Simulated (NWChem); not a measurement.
# A workflow on SnTe (SMILES [Sn][Te])

Wanted: a geometry optimisation (B3LYP/dhf-SVP), then the harmonic vibrations, then a single-point energy (MP2/dhf-SVP) of SnTe. 

The results are computed with NWChem 7.3.0.

### 1 Starting point

SnTe has 2 atoms, charge 0, and is taken as a singlet. SMILES: `[Sn][Te]`. The shape was changed from the relaxed one by the stated rule. The run starts from this shape.

Bond lengths: Sn1–Te2 2.477 Å.

### 2 A structure relaxation at B3LYP/dhf-SVP (core potential) (run 1)

snte.xyz reads:

```xyz
2
SnTe B3LYP
Sn    -0.012071     0.115906     0.015174
Te    -0.008898     0.067257     2.491276
```

snte.nw reads:

```
start snte
title "SnTe B3LYP"
memory total 2200 mb

geometry noautosym noautoz
  load snte.xyz
end

basis "ao basis" spherical bse
  * library dhf-SVP
end

ecp bse
  Sn library dhf-SVP
  Te library dhf-SVP
end

dft
  xc b3lyp
  grid fine
  convergence energy 1e-05
  maxiter 100
  mulliken
  print low
end

driver
  maxiter 30
  xyz snte
end

task dft optimize
```

Run with:

```bash
$ nwchem snte.nw > snte.out
```

Standard output:

```text
Northwest Computational Chemistry Package (NWChem) 7.3.0
             --------------------------------------------------------

           Job information
           ---------------

    nwchem branch   = 7.3.0
    use scalapack   = T
    input           = snte.nw
    prefix          = snte.
    data base       = ./snte.db
    status          = startup
    nproc           =        1

           Memory information
           ------------------

    heap     =     72089600 doubles =      550.0 Mbytes
    stack    =     72089597 doubles =      550.0 Mbytes
    global   =    144179200 doubles =     1100.0 Mbytes (distinct from heap & stack)
    total    =    288358397 doubles =     2200.0 Mbytes
    verify   = yes
    hardfail = no

           Directory information
           ---------------------

  0 permanent = .
  0 scratch   = .

                                NWChem Input Module
                                -------------------

                                    SnTe B3LYP
                                    ----------

[... 119 lines left out ...]
            Nuclear Dipole moment (a.u.)
[... 53 lines left out ...]
 Nuclear repulsion energy =      112.819037993035
[... 65 lines left out ...]
           Coulomb energy =      511.693325260398
[... 78 lines left out ...]
   convergence    iter        energy       DeltaE   RMS-Dens  Diis-err    time
[... 43 lines left out ...]
@    1    -482.53359889 -2.0D-03  0.00264  0.00153  0.03968  0.06872     10.0
[... 35 lines left out ...]
 Nuclear repulsion energy =      109.275544306827
[... 84 lines left out ...]
      One electron energy =    -1061.987614435869
[... 64 lines left out ...]
         Total DFT energy =     -482.533620754235
[... 28 lines left out ...]
 new step= 1.00                   predicted energy=   -482.533621
[... 54 lines left out ...]
@    3    -482.53362075 -5.4D-09  0.00000  0.00000  0.00004  0.00006     17.3
[... 7 lines left out ...]
  No.       Tag          Charge          X              Y              Z
 ---- ---------------- ---------- -------------- -------------- --------------
    1 Sn                  50.0000    -0.00166985     0.02560240    -1.30309244
    2 Te                  52.0000     0.00160763    -0.02464849     1.25454142

      Atomic Mass
      -----------

      Sn               117.901800
      Te               129.906700

 Effective nuclear repulsion energy (a.u.)     537.8386085237

            Nuclear Dipole moment (a.u.)
            ----------------------------
        X                 Y               Z
 ---------------- ---------------- ----------------
     0.0001974366    -0.0030271337     0.1540728866

 ==============================================================================
                                internuclear distances
 ------------------------------------------------------------------------------
       center one      |      center two      | atomic units |  angstroms
 ------------------------------------------------------------------------------
    2 Te               |   1 Sn               |     4.83416  |     2.55813
 ------------------------------------------------------------------------------
                         number of included internuclear distances:          1
 ==============================================================================

 Task  times  cpu:       17.3s     wall:       17.3s
 Total times  cpu:       17.3s     wall:       17.3s
```

It took 18 s on 1 thread of AMD EPYC 9R45 (Zen 5), shared host; peak memory 0.12 GiB.

Step by step:

| step | energy from the first frame kept (eV) | largest force (eV/Å) |
| --- | --- | --- |
| 0 | 0.0000 | 1.4441 |
| 1 | -0.0554 | 0.1360 |
| 2 | -0.0560 | 0.0010 |
| 3 | -0.0560 | 0.0001 |

After the run. Bond lengths: Sn1–Te2 2.558 Å.

### 3 The harmonic vibrations at B3LYP/dhf-SVP (core potential) (run 2)

snte.nw reads:

```
START snte
TITLE "SnTe frequencies"
memory 2200 mb

GEOMETRY units angstrom noautoz
Sn    -0.001670     0.025602    -1.303092
Te     0.001608    -0.024648     1.254541
END

BASIS spherical bse
* library dhf-SVP
END

ECP bse
Sn library dhf-SVP
Te library dhf-SVP
END

DFT
xc b3lyp
grid fine
convergence energy 1e-05
iterations 100
mulliken
print low
END

TASK dft frequencies
```

Run with:

```bash
$ nwchem snte.nw > snte.out
```

Standard output:

```text
Northwest Computational Chemistry Package (NWChem) 7.3.0
             --------------------------------------------------------

           Job information
           ---------------

    nwchem branch   = 7.3.0
    use scalapack   = T
    input           = snte.nw
    prefix          = snte.
    data base       = ./snte.db
    status          = startup
    nproc           =        1

           Memory information
           ------------------

    heap     =     72089600 doubles =      550.0 Mbytes
    stack    =     72089597 doubles =      550.0 Mbytes
    global   =    144179200 doubles =     1100.0 Mbytes (distinct from heap & stack)
    total    =    288358397 doubles =     2200.0 Mbytes
    verify   = yes
    hardfail = no

           Directory information
           ---------------------

  0 permanent = .
  0 scratch   = .

                                NWChem Input Module
                                -------------------

                                 SnTe frequencies
                                 ----------------

[... 67 lines left out ...]
 input line that generated warning:
[... 72 lines left out ...]
      One electron energy =    -1061.981853881347
[... 59 lines left out ...]
       Convergence  1.0D-04
[... 18 lines left out ...]
 d_dipole_x/<atom=   1,y> =    -0.0000     [   -0.0000]
[... 5 lines left out ...]
 Y vector of derivative dipole (au) [debye/angstrom]
[... 4 lines left out ...]
 d_dipole_y/<atom=   2,y> =    -0.1936     [   -0.9297]
[... 5 lines left out ...]
 d_dipole_z/<atom=   1,z> =     0.7955     [    3.8208]
[... 48 lines left out ...]
 Normal Eigenvalue ||         Derivative Dipole Moments (debye/angs)
[... 92 lines left out ...]
 Normal Eigenvalue ||    Projected Derivative Dipole Moments (debye/angs)
[... 10 lines left out ...]
 ----------------------------------------------------------------------------
 Normal Eigenvalue ||           Projected Infra Red Intensities
  Mode   [cm**-1]  || [atomic units] [(debye/angs)**2] [(KM/mol)] [arbitrary]
 ------ ---------- || -------------- ----------------- ---------- -----------
    1        0.000 ||    0.000318           0.007         0.310       1.665
    2        0.000 ||    0.000318           0.007         0.310       1.665
    3        0.000 ||    0.000288           0.007         0.281       1.511
    4        0.000 ||    0.000288           0.007         0.281       1.511
    5        0.000 ||    0.000000           0.000         0.000       0.000
    6      262.794 ||    0.010238           0.236         9.981      53.648
 ----------------------------------------------------------------------------

 vib:animation  F

 Task  times  cpu:       34.2s     wall:       34.2s
 Total times  cpu:       34.3s     wall:       34.3s
```

Run time: 35 s. Hardware: 1 thread of AMD EPYC 9R45 (Zen 5), shared host; peak memory 0.15 GiB.

### 4 A single-point energy at MP2/dhf-SVP (core potential) (run 3)

snte.xyz reads:

```xyz
2
SnTe
Sn    -0.001670     0.025602    -1.303092
Te     0.001608    -0.024648     1.254541
```

snte.nw reads:

```
start snte
title "SnTe"
memory stack 880 mb heap 220 mb global 1100 mb
charge 0

geometry units angstroms noautosym noautoz
 load snte.xyz
end

basis spherical bse
 * library dhf-SVP
end

ecp bse
 Sn library dhf-SVP
 Te library dhf-SVP
end

scf
 thresh 1e-05
 maxiter 100
 print medium
end

mp2
 freeze core 8
end

task mp2 energy
```

Run with:

```bash
$ nwchem snte.nw > snte.out
```

Standard output, cut to the lines that bear on the results:

```text
[...]
 **** WARNING Zero Coefficient **** on atom "              Sn"
[... 6 lines left out ...]
 **** WARNING Zero Coefficient **** on atom "              Te"
[... 55 lines left out ...]
[...]
      One-electron energy =  -1061.395894269957
[... 1 line left out ...]
 Nuclear repulsion energy =    109.222647429411
[... 41 lines left out ...]
                       ROHF Final Molecular Orbital Analysis
[... 231 lines left out ...]
 Semi-direct pass number   1 of   1  for RHF alpha+beta  at        3.7s
[...]
          Total MP2 energy          -480.603043222784
[...]
```

It took 4.8 s on 1 thread of AMD EPYC 9R45 (Zen 5), shared host; peak memory 0.12 GiB.

### 5 Summary of results

| quantity | value |
| --- | --- |
| run 1, B3LYP/dhf-SVP: total energy at the end | -482.53362 Eh |
| run 1, B3LYP/dhf-SVP: bond length | 2.558 Å |
| run 2, B3LYP/dhf-SVP: harmonic wavenumber | 263 cm⁻¹ |
| run 2, B3LYP/dhf-SVP: zero-point energy | 1.6 kJ/mol |
| run 2, B3LYP/dhf-SVP: ideal-gas entropy at 298.15 K (symmetry number 1 as used) | 62.9 cal/(mol K) |
| run 3, MP2/dhf-SVP: total energy | -480.60304 Eh |
| run 3, MP2/dhf-SVP: HOMO energy (Hartree–Fock orbitals) | -8.30 eV |
| run 3, MP2/dhf-SVP: LUMO energy (Hartree–Fock orbitals) | -0.14 eV |
| run 3, MP2/dhf-SVP: HOMO–LUMO gap (Hartree–Fock orbitals) | 8.16 eV |
| run 3, MP2/dhf-SVP: correlation energy (8 core orbitals frozen) | -204.9 mEh |

What this shows: The optimisation (run 1, B3LYP/dhf-SVP) took 4 steps and changed the energy by -0.056 eV. The one mode is real, so the shape is a minimum at this level.
